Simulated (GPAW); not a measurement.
The system is TiSe.

```xyz
4
Lattice="3.5590 0.0000 0.0000 -1.7795 3.0822 0.0000 0.0000 0.0000 6.2200" Properties=species:S:1:pos:R:3 pbc="T T T"
Se    1.7795    1.0274    4.6650
Se    0.0000    2.0548    1.5550
Ti    0.0000    0.0000    3.1100
Ti    0.0000    0.0000    0.0000
```

```yaml
Program: GPAW 26.7.0
Task: single point
Functional: PBEsol
Potentials_or_basis: PAW data sets generated in the run's folder for this functional
Cutoff: 600 eV
Basis: pw
k_mesh: 9 × 9 × 5
Occupations: fermi-dirac, width 0.05 eV
Spin: no spin polarisation
```

On this cell: pressure -0.6 GPa; largest force under 0.003 eV/Å; band gap on the k mesh none (metal or under the smearing width).

The same run follows on a disturbed copy (atoms moved at random, drawn with an rms of 0.05 Å):

```
Se Ti
1.0
     3.55900    0.00000    0.00000
    -1.77950    3.08218    0.00000
     0.00000    0.00000    6.22000
Se Ti
2 2
Direct
  0.65652 0.33864 0.74700
  0.33367 0.65990 0.24808
  0.99902 0.99529 0.50362
  0.98731 0.00609 0.99872
```

Problem. What does the disturbed cell give?

Solution. The energy (extrapolated to zero smearing) moves by +7.4 meV/atom; pressure -0.4 GPa; largest force 0.466 eV/Å; band gap on the k mesh none (metal or under the smearing width).

Forces on the atoms (eV/Å):
```
Se   0.223 -0.152  0.213
Se  -0.309  0.186  0.115
Ti  -0.252  0.146 -0.364
Ti   0.338 -0.180  0.037
```

Stress tensor (GPa, compression positive):
```
-4.35  0.94  0.10
 0.94 -3.16 -0.06
 0.10 -0.06  6.28
```

Timing: of two timed runs behind this (PBEsol single point; inputs of 4 atoms), the shorter needed 85 s of wall time and the longer 6 min, on one thread of Arm Neoverse V2. The hosts were shared, so the times are rough.
